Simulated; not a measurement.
# Nb2Al3: a trial structure relaxed

The task: take a trial cell of Nb2Al3 to zero force and stress.

Computed with an electronic-structure code (DFT PBE, scalar-relativistic, plane waves, PAW, unless a step's input says otherwise).

### Step 1. Starting point

The structure is trigonal, space group P3m1 (No. 156). The conventional cell has a = 3.574 Å, b = 3.574 Å, c = 13.101 Å, α = 90.00°, β = 90.00°, γ = 120.00°. Al (site symmetry 3m) has 9 Al at 3.14 to 3.57 Å and 3 Nb at 3.39 Å in its first shell of neighbours. Around Al (site symmetry 3m) lie 12 Al at 3.14 to 3.57 Å. Nb (site symmetry 3m) is surrounded by 3 Al at 3.39 Å and 9 Nb at 3.57 to 3.63 Å.

As a file:

```xyz
5
Lattice="3.5742 0.0000 0.0000 -1.7871 3.0953 0.0000 0.0000 0.0000 13.1007" Properties=species:S:1:pos:R:3 pbc="T T T"
Al    0.0000    2.0635    2.6865
Al    0.0000    0.0000    5.0548
Al    0.0000    2.0635    7.4231
Nb    0.0000    0.0000    0.0000
Nb    1.7871    1.0318   10.1096
```

A structure generator made this guess: close-packed layers stacked ABABC|A (P3m1, No. 156). The dimensions are guesses.

### Step 2. The guess as it stands, on a coarse mesh

Contents of input.yaml:

```yaml
crystal:
  lattice:
    - [3.57415818, 0.0, 0.0]
    - [-1.78707909, 3.09531178, 0.0]
    - [0.0, 0.0, 13.10074447]
  atoms:
    - { symbol: Al, position: [0.33333333, 0.66666667, 0.20506436] }
    - { symbol: Al, position: [0.0, 0.0, 0.38583959] }
    - { symbol: Al, position: [0.33333333, 0.66666667, 0.56661482] }
    - { symbol: Nb, position: [0.0, 0.0, 0.0] }
    - { symbol: Nb, position: [0.66666667, 0.33333333, 0.77167918] }
basis:
  ecutwfc: 420
kpoints:
  mp_grid: { grid: [6, 6, 2] }
hamiltonian:
  xc: pbe
scf:
  occupations: { method: gaussian, width: 0.1 }
  lower_state_search: "off"
output:
  forces: true
  stress: true
  eigenvalues: true
```

Started as:

```console
dft run input.yaml --threads 1 --pin off --max-ram 2560MiB --backend cpu --events-out ev --progress --plain --runs-dir out
```

The log of the run, cut to the lines that bear on the results:

```text
Warning: RAYON_NUM_THREADS=1 ignored (pool sized by the plan → 1); use --threads N
[...]
Pseudopotentials: kind: paw
Pseudopotential: Al, paw, valence charge 3, recommended cutoff 420 eV (normal), Al.paw
Pseudopotential: Nb, paw, valence charge 13, recommended cutoff 420 eV (normal), Nb.paw
Functional definition: PBE
[...]
Crystal: 5 atoms, lattice volume = 144.935 Å³
Basis set: ecut = 420 eV, 2773 PW (Γ), exchange–correlation on 48×48×180 points (8 copies of the dense FFT grid, shifted against one another)
Bands: 23, of which v1, the nominal top of the filled ones, is band 18 counted from 1 (17 counted from 0)
Symmetry: 6 space group operations
Space group: P3m1 (ITA 156), of the structure as read, at distance tolerance 5.3e-5 Å
[...]
SCF converged after 7 iterations
Free energy (F): -10710.776364 eV
[...]
E sigma→0 (E₀):  -10710.752097 eV
Entropy (-TS):   -0.048533 eV (-9.707 meV/atom)
Fermi energy:    5.867283 eV
[...]
--- Forces (eV/Å), atoms counted from 1 ---
  atom   1  Al    -0.00000000     0.00000000    -0.84177503
  atom   2  Al     0.00000000    -0.00000000    -0.10208139
  atom   3  Al     0.00000000     0.00000000     0.90195342
  atom   4  Nb    -0.00000000    -0.00000000    -0.27453074
  atom   5  Nb     0.00000000     0.00000000     0.31641923
[...]
--- Stress (GPa, compression-positive) ---
      -20.770673       0.000000      -0.000000
        0.000000     -20.770673       0.000000
       -0.000000       0.000000     -18.604388
  P = ⅓ Tr σ = -20.0486 GPa (-200.486 kbar)
--- Band table (eV; the first three rows and the last of 14) ---
[... band rows left out ...]
[...]
```

Run time: 6.6 s. Hardware: 1 thread of Intel Xeon at 2.50GHz (Skylake/Cascade Lake), shared host; peak memory 0.35 GiB.

From the probe: pressure -20.0 GPa, largest force 0.90 eV/Å, gap on this mesh none (metal). A cheap, loose relaxation comes first.

### Step 3. Rough relaxation on the coarse mesh

input.yaml: that of step 2 with these lines changed.

```diff
@@ -24 +24,6 @@
   eigenvalues: true
+relax:
+  adjacent_minimum: "off"
+  f_tol: 0.04
+  max_steps: 70
+  cell: { stress_tol: 0.4 }
```

Started as:

```console
dft run input.yaml --threads 1 --pin off --max-ram 2560MiB --backend cpu --events-out ev --progress --plain --runs-dir out
```

The log of the run:

```text
Warning: RAYON_NUM_THREADS=1 ignored (pool sized by the plan → 1); use --threads N
Engine: dft, x86_64-unknown-linux-gnu
[... 4 set-up lines as earlier in the session ...]
  parameter kappa = 0.804
  parameter beta = 0.06672455060314922
  exchange = pbe_x(kappa = kappa, mu = beta*pi^2/3)
  correlation = pbe_c(beta = beta)
Crystal: 5 atoms, lattice volume = 144.935 Å³
Basis set: ecut = 420 eV, 2773 PW (Γ), exchange–correlation on 48×48×180 points (8 copies of the dense FFT grid, shifted against one another)
Bands: 23, of which v1, the nominal top of the filled ones, is band 18 counted from 1 (17 counted from 0)
[... 2 set-up lines as earlier in the session ...]
k-points: 14 of 72 (time reversal used)
Non-local potential: Al, projectors of the file, l = 0: 2, l = 1: 2, l = 2: 1
Non-local potential: Nb, projectors of the file, l = 0: 3, l = 1: 2, l = 2: 2, l = 3: 1
PAW form: soft (Blöchl's): semilocal exchange-correlation on the pseudo side does not see the compensation charge
PAW one-centre angular grid: Al, 110 points (default); XC on 64 Gauss nodes
PAW one-centre angular grid: Nb, 590 points (default); XC on 64 Gauss nodes
Initial density: superposition of atomic densities (neutral atoms: chi_scale 0, normalization atom), corrected by the library's trained network
Initial wavefunctions: pseudopotential atomic-orbital guess
Functional: x = pbe(κ = 0.804, μ = 0.2195149727645171), c = pbe(β = 0.06672455060314922)
SCF iter   1: F=—  HF=-10710.795849 eV  |F-HF|=—  |Δ(HF+E_count)|=         —  Δρ=4.85e-3  dr2=3.85e-1  ethr=1.77e-3  ⟨swp⟩=5.9  Hψ=1427  notcnv=0
preconditioner: auto → Kerker (q_TF=auto, 2.153 Å⁻¹)  [metal: Δε(μ)=0.017 eV  Ē_g=2.981 eV  σ=0.100 eV  W_gap=0.09  n_scr=26 (ndim 8)  ℏωp=13.4 eV  f_vac=0.000  D(μ)=9.49/eV (n_scr^D=80)]
SCF iter   2: F=—  HF=-10710.783585 eV  |F-HF|=—  |Δ(HF+E_count)|=   1.23e-2  Δρ=2.58e-3  dr2=1.02e-1  ethr=1.10e-3  ⟨swp⟩=1.0  Hψ=434  notcnv=0
SCF iter   3: F=—  HF=-10710.776591 eV  |F-HF|=—  |Δ(HF+E_count)|=   6.99e-3  Δρ=5.17e-4  dr2=3.36e-3  ethr=2.93e-4  ⟨swp⟩=1.1  Hψ=327  notcnv=0
SCF iter   4: F=—  HF=-10710.776423 eV  |F-HF|=—  |Δ(HF+E_count)|=   1.68e-4  Δρ=1.58e-4  dr2=8.36e-5  ethr=9.60e-6  ⟨swp⟩=2.0  Hψ=404  notcnv=0
SCF iter   5: F=—  HF=-10710.776365 eV  |F-HF|=—  |Δ(HF+E_count)|=   5.84e-5  Δρ=6.03e-5  dr2=1.66e-5  ethr=2.39e-7  ⟨swp⟩=2.5  Hψ=451  notcnv=0
SCF iter   6: F=—  HF=-10710.776364 eV  |F-HF|=—  |Δ(HF+E_count)|=   4.09e-7  Δρ=1.58e-5  dr2=1.45e-6  ethr=4.75e-8  ⟨swp⟩=1.1  Hψ=318  notcnv=0
SCF iter   7: F=-10710.776364 eV  HF=-10710.776364 eV  |F-HF|=2.77e-8  |Δ(HF+E_count)|=   1.06e-7  Δρ=4.76e-6  dr2=5.06e-8  ethr=2.86e-10  ⟨swp⟩=5.0  Hψ=1332  notcnv=0
SCF 1 converged in 7 iterations: F = -10710.776364 eV  dr2 = 5.06e-8
relax step   1: F+E_penalty+E_count = -10710.77636405 eV  Δ(F+E_penalty+E_count) = +0.000e0 eV  max|allowed force component| = 9.020e-1 eV/Å  Δτ_max = 0.0000 Å  P = -20.049 GPa  Ω = 144.935 Å³  (7 SCF iters, dr2 threshold 1.00e-7 eV, accepted)
Crystal: 5 atoms, lattice volume = 125.506 Å³
Basis set: ecut = 420 eV, 2453 PW (Γ), exchange–correlation on 48×48×180 points (8 copies of the dense FFT grid, shifted against one another)
Initial density: handed on by an earlier stage of this run
Initial wavefunctions: those handed on with the density
iter 1 solved again at ethr=2.34e-4 eV; its pass at ethr=3.10e-3 eV (dr2=8.19e-2 eV) is discarded
SCF iter   1: F=—  HF=-10713.406209 eV  |F-HF|=—  |Δ(HF+E_count)|=         —  Δρ=6.68e-3  dr2=8.41e-2  ethr=2.34e-4  ⟨swp⟩=1.0  Hψ=1886  notcnv=0
preconditioner: auto → Kerker (q_TF=auto, 2.205 Å⁻¹)  [metal: Δε(μ)=0.026 eV  Ē_g=3.422 eV  σ=0.100 eV  W_gap=0.14  n_scr=26 (ndim 8)  ℏωp=14.4 eV  f_vac=0.000  D(μ)=8.40/eV (n_scr^D=78)]
SCF iter   2: F=—  HF=-10713.394026 eV  |F-HF|=—  |Δ(HF+E_count)|=   1.22e-2  Δρ=4.08e-3  dr2=4.12e-2  ethr=2.34e-4  ⟨swp⟩=1.0  Hψ=322  notcnv=0
SCF iter   3: F=—  HF=-10713.387291 eV  |F-HF|=—  |Δ(HF+E_count)|=   6.74e-3  Δρ=6.63e-4  dr2=2.88e-3  ethr=1.18e-4  ⟨swp⟩=2.0  Hψ=398  notcnv=0
SCF iter   4: F=—  HF=-10713.387185 eV  |F-HF|=—  |Δ(HF+E_count)|=   1.06e-4  Δρ=1.33e-4  dr2=4.01e-5  ethr=8.24e-6  ⟨swp⟩=1.2  Hψ=333  notcnv=0
SCF iter   5: F=—  HF=-10713.387209 eV  |F-HF|=—  |Δ(HF+E_count)|=   2.41e-5  Δρ=5.03e-5  dr2=5.74e-6  ethr=1.15e-7  ⟨swp⟩=2.9  Hψ=544  notcnv=0
SCF iter   6: F=-10713.387208 eV  HF=-10713.387209 eV  |F-HF|=2.18e-7  |Δ(HF+E_count)|=   7.01e-7  Δρ=1.23e-5  dr2=3.50e-7  ethr=1.43e-9  ⟨swp⟩=4.6  Hψ=1403  notcnv=0
SCF 2 converged in 6 iterations: F = -10713.387208 eV  dr2 = 3.50e-7
relax step   2: F+E_penalty+E_count = -10713.38720840 eV  Δ(F+E_penalty+E_count) = -2.611e0 eV  max|allowed force component| = 8.921e-1 eV/Å  Δτ_max = 0.0716 Å  P = -20.073 GPa  Ω = 125.506 Å³  energy of the carried Pulay correction = +2.547e-3 eV  (6 SCF iters, dr2 threshold 5.00e-7 eV, accepted)
Crystal: 5 atoms, lattice volume = 108.268 Å³
Basis set: ecut = 420 eV, 2153 PW (Γ), exchange–correlation on 48×48×180 points (8 copies of the dense FFT grid, shifted against one another)
iter 1 solved again at ethr=4.11e-4 eV; its pass at ethr=3.10e-3 eV (dr2=1.44e-1 eV) is discarded
SCF iter   1: F=—  HF=-10715.550474 eV  |F-HF|=—  |Δ(HF+E_count)|=         —  Δρ=5.96e-3  dr2=1.45e-1  ethr=4.11e-4  ⟨swp⟩=1.0  Hψ=1906  notcnv=0
preconditioner: auto → Kerker (q_TF=auto, 2.260 Å⁻¹)  [metal: Δε(μ)=0.030 eV  Ē_g=3.879 eV  σ=0.100 eV  W_gap=0.17  n_scr=14 (ndim 8)  ℏωp=15.6 eV  f_vac=0.000  D(μ)=7.27/eV (n_scr^D=78)]
SCF iter   2: F=—  HF=-10715.540654 eV  |F-HF|=—  |Δ(HF+E_count)|=   9.82e-3  Δρ=3.87e-3  dr2=6.72e-2  ethr=4.11e-4  ⟨swp⟩=1.0  Hψ=322  notcnv=0
SCF iter   3: F=—  HF=-10715.533036 eV  |F-HF|=—  |Δ(HF+E_count)|=   7.62e-3  Δρ=3.58e-4  dr2=1.44e-4  ethr=1.92e-4  ⟨swp⟩=1.7  Hψ=388  notcnv=0
SCF iter   4: F=—  HF=-10715.533086 eV  |F-HF|=—  |Δ(HF+E_count)|=   5.02e-5  Δρ=1.01e-4  dr2=1.95e-5  ethr=4.10e-7  ⟨swp⟩=2.5  Hψ=512  notcnv=0
SCF iter   5: F=—  HF=-10715.533084 eV  |F-HF|=—  |Δ(HF+E_count)|=   2.44e-6  Δρ=1.66e-5  dr2=6.67e-7  ethr=5.57e-8  ⟨swp⟩=1.6  Hψ=379  notcnv=0
SCF iter   6: F=-10715.533084 eV  HF=-10715.533084 eV  |F-HF|=1.86e-8  |Δ(HF+E_count)|=   5.57e-8  Δρ=4.18e-6  dr2=3.39e-8  ethr=1.43e-9  ⟨swp⟩=5.7  Hψ=1276  notcnv=0
SCF 3 converged in 6 iterations: F = -10715.533084 eV  dr2 = 3.39e-8
relax step   3: F+E_penalty+E_count = -10715.53308366 eV  Δ(F+E_penalty+E_count) = -2.146e0 eV  max|allowed force component| = 6.806e-1 eV/Å  Δτ_max = 0.0682 Å  P = -16.539 GPa  Ω = 108.268 Å³  energy of the carried Pulay correction = +5.136e-3 eV  (6 SCF iters, dr2 threshold 5.00e-7 eV, accepted)
[... 13 lines left out ...]
relax step   4: F+E_penalty+E_count = -10716.79570373 eV  Δ(F+E_penalty+E_count) = -1.263e0 eV  max|allowed force component| = 1.990e-1 eV/Å  Δτ_max = 0.0593 Å  P = -7.286 GPa  Ω = 93.521 Å³  energy of the carried Pulay correction = +7.648e-3 eV  (8 SCF iters, dr2 threshold 5.00e-7 eV, accepted)
[... 13 lines left out ...]
relax step   5: F+E_penalty+E_count = -10716.97092625 eV  Δ(F+E_penalty+E_count) = -1.752e-1 eV  max|allowed force component| = 1.018e-1 eV/Å  Δτ_max = 0.0094 Å  P = +3.633 GPa  Ω = 84.271 Å³  energy of the carried Pulay correction = +9.387e-3 eV  (8 SCF iters, dr2 threshold 5.00e-7 eV, accepted)
[... 12 lines left out ...]
relax step   6: F+E_penalty+E_count = -10717.01115294 eV  Δ(F+E_penalty+E_count) = -4.023e-2 eV  max|allowed force component| = 2.082e-1 eV/Å  Δτ_max = 0.0433 Å  P = -0.382 GPa  Ω = 87.139 Å³  energy of the carried Pulay correction = +8.834e-3 eV  (7 SCF iters, dr2 threshold 5.00e-7 eV, accepted)
[... 13 lines left out ...]
relax step   7: F+E_penalty+E_count = -10717.01545314 eV  Δ(F+E_penalty+E_count) = -4.300e-3 eV  max|allowed force component| = 1.953e-1 eV/Å  Δτ_max = 0.0361 Å  P = -0.434 GPa  Ω = 87.011 Å³  energy of the carried Pulay correction = +8.858e-3 eV  (8 SCF iters, dr2 threshold 5.00e-7 eV, accepted)
[... 11 lines left out ...]
relax step   8: F+E_penalty+E_count = -10717.01899029 eV  Δ(F+E_penalty+E_count) = -3.537e-3 eV  max|allowed force component| = 2.344e-2 eV/Å  Δτ_max = 0.0166 Å  P = -0.041 GPa  Ω = 86.770 Å³  energy of the carried Pulay correction = +8.904e-3 eV  (7 SCF iters, dr2 threshold 5.00e-7 eV, accepted)
Basis set: ecut = 420 eV, 1695 PW (Γ), exchange–correlation on 40×40×160 points (8 copies of the dense FFT grid, shifted against one another)
Initial wavefunctions: pseudopotential atomic-orbital guess (no wavefunctions were taken with the density)
iter 1 solved again at ethr=1.30e-6 eV; its pass at ethr=3.10e-3 eV (dr2=4.56e-4 eV) is discarded
SCF iter   1: F=—  HF=-10717.016389 eV  |F-HF|=—  |Δ(HF+E_count)|=         —  Δρ=2.53e-4  dr2=6.63e-6  ethr=1.30e-6  ⟨swp⟩=2.4  Hψ=2217  notcnv=0
preconditioner: auto → none  [metal: Δε(μ)=0.085 eV  Ē_g=4.719 eV  σ=0.100 eV  W_gap=0.42  n_scr=8 (ndim 8)  ℏωp=17.4 eV  f_vac=0.000  D(μ)=4.91/eV (n_scr^D=52)]
SCF iter   2: F=—  HF=-10717.016401 eV  |F-HF|=—  |Δ(HF+E_count)|=   1.20e-5  Δρ=1.25e-4  dr2=1.80e-6  ethr=1.89e-8  ⟨swp⟩=2.5  Hψ=587  notcnv=0
SCF iter   3: F=—  HF=-10717.016404 eV  |F-HF|=—  |Δ(HF+E_count)|=   2.20e-6  Δρ=2.93e-5  dr2=5.54e-6  ethr=5.15e-9  ⟨swp⟩=2.9  Hψ=559  notcnv=0  recentre
SCF iter   4: F=—  HF=-10717.016403 eV  |F-HF|=—  |Δ(HF+E_count)|=   2.49e-7  Δρ=9.84e-6  dr2=6.23e-8  ethr=5.15e-9  ⟨swp⟩=2.0  Hψ=405  notcnv=0
SCF iter   5: F=—  HF=-10717.016403 eV  |F-HF|=—  |Δ(HF+E_count)|=   2.34e-8  Δρ=3.19e-6  dr2=1.71e-8  ethr=1.78e-10  ⟨swp⟩=1.6  Hψ=388  notcnv=0
SCF iter   6: F=—  HF=-10717.016403 eV  |F-HF|=—  |Δ(HF+E_count)|=  6.80e-10  Δρ=1.63e-6  dr2=5.82e-9  ethr=4.89e-11  ⟨swp⟩=1.8  Hψ=371  notcnv=0
SCF iter   7: F=-10717.016403 eV  HF=-10717.016403 eV  |F-HF|=8.04e-10  |Δ(HF+E_count)|=  2.80e-10  Δρ=6.99e-7  dr2=1.00e-9  ethr=9.14e-12  ⟨swp⟩=3.4  Hψ=898  notcnv=0
SCF 9 converged in 7 iterations: F = -10717.016403 eV  dr2 = 1.00e-9
relax step   9: F+E_penalty+E_count = -10717.01640346 eV  Δ(F+E_penalty+E_count) = +2.587e-3 eV  max|allowed force component| = 2.364e-2 eV/Å  Δτ_max = 0.0000 Å  P = -0.064 GPa  Ω = 86.770 Å³  stress off target by 9.72e-2 GPa  SCF on the basis re-selected at this cell (its energy is not comparable with the rows above)  (7 SCF iters)
basis re-selected at this cell: Δ(F+E_penalty+E_count) = +2.587e-3 eV, ΔP = -0.023 GPa vs the last step (what re-selecting the basis moved, of the pressure what is left beyond the Pulay correction that the steps carried, after the strain that the cell walked since its last selection, with what the two solves' SCF thresholds leave and, on support functions, any second-order correction that the steps lacked; it is no measure of the basis error at this ecutwfc). The dense FFT grid was sized anew with the basis: this SCF ran on 20×20×80 points, the steps before it on 24×24×90, so part of this shift can come from that change (see relax.cell in the input reference). This SCF's stress stands 9.72e-2 GPa from its target on what of the cell is left free (relax.cell.stress_tol is 4.00e-1 GPa) and its largest allowed force component is 2.36e-2 eV/Å (relax.f_tol is 4.00e-2 eV/Å): within both
SCF converged after 7 iterations
Free energy (F): -10717.016403 eV
Harris-Foulkes:  -10717.016403 eV  (|F-HF|=8.04e-10)
Internal energy: -10716.991877 eV  (E = F + TS)
E sigma→0 (E₀):  -10717.004140 eV
Entropy (-TS):   -0.024527 eV (-4.905 meV/atom)
Fermi energy:    11.901927 eV
--- Per-component energies (eV) ---
  E_band       = -225.797307
  E_kinetic    = 856.805515
  E_local      = -4723.793191  (includes V_loc(G=0)·N_el)
  E_nonlocal   = 270.632196
  E_hartree    = 2054.529263
  E_xc         = -470.004736
  E_vxc        = -512.371629  (∫ρ·V_xc dr)
  E_paw        = -7548.793247  (= ΣΔE_a)
  E_vpaw       = -226.127080  (= ΣTr[D̂ρ^β])
  E_aug_tail   = 0.000007  (compensation charges beyond the density's cutoff)
  E_ewald      = -1156.367684
  E_smearing   = -0.024527  (= −TS)
  E_closure    = -0.000000  (closes the sum)
  Σ components = -10717.016403   (vs F -10717.016403, Δ=0.00e0)
--- Forces (eV/Å), atoms counted from 1 ---
  atom   1  Al    -0.00000000     0.00000000    -0.02363871
  atom   2  Al    -0.00000000    -0.00000000     0.00516530
  atom   3  Al     0.00000000     0.00000000     0.00492998
  atom   4  Nb     0.00000000     0.00000000     0.00377102
  atom   5  Nb    -0.00000000    -0.00000000     0.00976863
  max |Σ_I F_I| component: 3.77e-6 eV/Å
--- Stress (GPa, compression-positive) ---
       -0.047953       0.000000       0.000000
        0.000000      -0.047953       0.000000
        0.000000       0.000000      -0.097215
  P = ⅓ Tr σ = -0.0644 GPa (-0.644 kbar)
--- Band table (eV; the first three rows and the last of 14) ---
  k-point 0: bands = ["-42.6748", "-42.6035", "-19.0558", "-18.5788", "-18.1244", "-18.1244", "-18.0708", "-18.0708", "1.4581", "3.0011", "4.8682", "7.4726", "7.8566", "9.3602", "11.2712", "12.3692", "12.3692", "12.5460", "12.5460", "13.2595", "14.6784", "14.6784", "15.4754"]
  k-point 1: bands = ["-42.6748", "-42.6035", "-19.0557", "-18.5788", "-18.1244", "-18.1244", "-18.0708", "-18.0708", "1.4758", "2.9020", "5.2557", "6.5448", "8.4168", "9.6337", "11.3310", "12.3692", "12.3692", "12.5460", "12.5460", "12.7165", "14.6785", "14.6785", "15.4753"]
  k-point 2: bands = ["-42.6312", "-42.5672", "-18.9896", "-18.5871", "-18.3841", "-18.3452", "-18.1944", "-18.1286", "2.0939", "3.6079", "5.5634", "8.1841", "8.5204", "9.8197", "11.0156", "11.5930", "11.8835", "12.9597", "13.2038", "13.2724", "13.8202", "14.2469", "15.4018"]
  k-point 13: bands = ["-42.4679", "-42.4457", "-18.9208", "-18.9150", "-18.9012", "-18.7946", "-18.5741", "-18.5510", "8.5307", "8.6670", "8.8893", "9.0239", "9.5184", "9.8460", "10.1109", "10.4075", "10.4508", "10.5220", "11.6449", "11.6998", "12.2996", "13.4006", "13.7053"]
--- Relaxed structure (8 steps of the walk, 8 accepted, 1 SCFs on fresh bases) ---
  F+E_penalty+E_count = -10717.01640346 eV   max|allowed force component| = 2.364e-2 eV/Å   (the final SCF, on the basis selected at the relaxed cell)
  cell:  # Å, volume = 86.7696 Å³
    - [2.9255919991623576, -9.19533397672625e-33, -1.319247651034488e-16]
    - [-1.4627959995811788, 2.533636992383104, 6.596238255172438e-17]
    - [-4.835579597014158e-16, 1.154865149376266e-32, 11.706027345267879]
  atoms:
    - { symbol: Al, position: [0.3333333333333333, 0.6666666666666665, 0.19004113520340205] }
    - { symbol: Al, position: [-3.7624293367627717e-17, -5.181040700244636e-18, 0.38452683320471154] }
    - { symbol: Al, position: [0.33333333333333337, 0.6666666666666665, 0.58171511921616] }
    - { symbol: Nb, position: [-3.8809804356383025e-17, -5.181040700244634e-18, -0.0038356785341146786] }
    - { symbol: Nb, position: [0.6666666666666666, 0.33333333333333337, 0.7767505409098411] }
```

Run time: 66 s. Hardware: 1 thread of Intel Xeon at 2.50GHz (Skylake/Cascade Lake), shared host; peak memory 0.39 GiB.

Step by step:

```csv
step,energy from step 1 (eV/cell),largest force component (eV/Å),pressure (GPa),volume (Å³)
1,0.0000,0.9020,-20.05,144.94
2,-2.6108,0.8921,-20.07,125.51
3,-4.7567,0.6806,-16.54,108.27
4,-6.0193,0.1990,-7.29,93.52
5,-6.1946,0.1018,3.63,84.27
6,-6.2348,0.2082,-0.38,87.14
7,-6.2391,0.1953,-0.43,87.01
8,-6.2426,0.0234,-0.04,86.77
9,-6.2400,0.0236,-0.06,86.77
```

Step 1 is the start. Step 9 repeats the geometry before it on a plane-wave basis chosen anew for that cell, so its energy need not be comparable with the rows above.

|  | before | after | change |
| --- | --- | --- | --- |
| a (Å) | 3.574 | 2.926 | -18.1 % |
| b (Å) | 3.574 | 2.926 | -18.1 % |
| c (Å) | 13.101 | 11.706 | -10.6 % |
| volume (Å³/atom) | 28.99 | 17.35 | -40.1 % |
| shortest distance (Å) | 3.141 | 2.829 | -9.9 % |
| space group (0.01 Å) | P3m1 | P3m1 | same |

Forces and stress were held to the start's 6 operations: a distortion of lower symmetry was not tested.

### Step 4. Spin check on a coarse mesh

Contents of input.yaml:

```yaml
crystal:
  lattice:
    - [2.9255919992, 0.0, 0.0]
    - [-1.4627959996, 2.5336369924, 0.0]
    - [0.0, 0.0, 11.7060273453]
  atoms:
    - { symbol: Al, position: [0.3333333333, 0.6666666667, 0.1900411352] }
    - { symbol: Al, position: [0.0, 0.0, 0.3845268332] }
    - { symbol: Al, position: [0.3333333333, 0.6666666667, 0.5817151192] }
    - { symbol: Nb, position: [0.0, 0.0, 0.9961643215], spin: 1.0 }
    - { symbol: Nb, position: [0.6666666667, 0.3333333333, 0.7767505409], spin: 1.0 }
basis:
  ecutwfc: 420
kpoints:
  mp_grid: { grid: [6, 6, 2] }
hamiltonian:
  xc: pbe
scf:
  occupations: { method: gaussian, width: 0.1 }
  lower_state_search: "off"
output:
  forces: true
  stress: true
  eigenvalues: true
  populations: true
magnetization:
  spin_polarized: true
```

Started as:

```console
dft run input.yaml --threads 1 --pin off --max-ram 2560MiB --backend cpu --events-out ev --progress --plain --runs-dir out
```

The log of the run, cut to the lines that bear on the results:

```text
[...]
SCF converged after 27 iterations
Magnetization: -0.0000 μB (17.5000 up, 17.5000 down)
Absolute magnetization: 0.0000 μB (∫|ρ↑−ρ↓|, with the PAW one-centre terms)
Spin contamination: 0.0000 ħ² per cell (⟨S²⟩ above its minimum at these occupations)
[...]
        0.000000      -0.047949      -0.000000
        0.000000      -0.000000      -0.097215
  P = ⅓ Tr σ = -0.0644 GPa (-0.644 kbar)
--- Band table (eV; the first three rows and the last of 28) ---
[... band rows left out ...]
[...]
--- Löwdin populations: 5 sites ---
  site symbol       q [e]    m [muB]
     0     Al      2.9659    -0.0000
     1     Al      2.9731    -0.0000
     2     Al      2.9808    -0.0000
     3     Nb     12.9313     0.0000
     4     Nb     12.9200    -0.0000
  spilling = 0.006539 (of n_electrons = 35.000000)
```

Run time: 23 s. Hardware: 1 thread of Intel Xeon at 2.50GHz (Skylake/Cascade Lake), shared host; peak memory 0.35 GiB.

Site by site:

| atom | Löwdin electrons |
| --- | --- |
| Al1 | 2.97 |
| Al2 | 2.97 |
| Al3 | 2.98 |
| Nb4 | 12.93 |
| Nb5 | 12.92 |

The Löwdin counts miss 0.23 of the 35 electrons, which the atomic orbitals do not span, so they are no charges.

The same cell is solved with trial moments on Nb. The largest site moment that stays is 0.00 μB and the cell's total 0.00 μB. The workflow keeps spin only above 0.25 μB on a site, so the next run goes without spin.

(Part 1 of 2 ends here.)
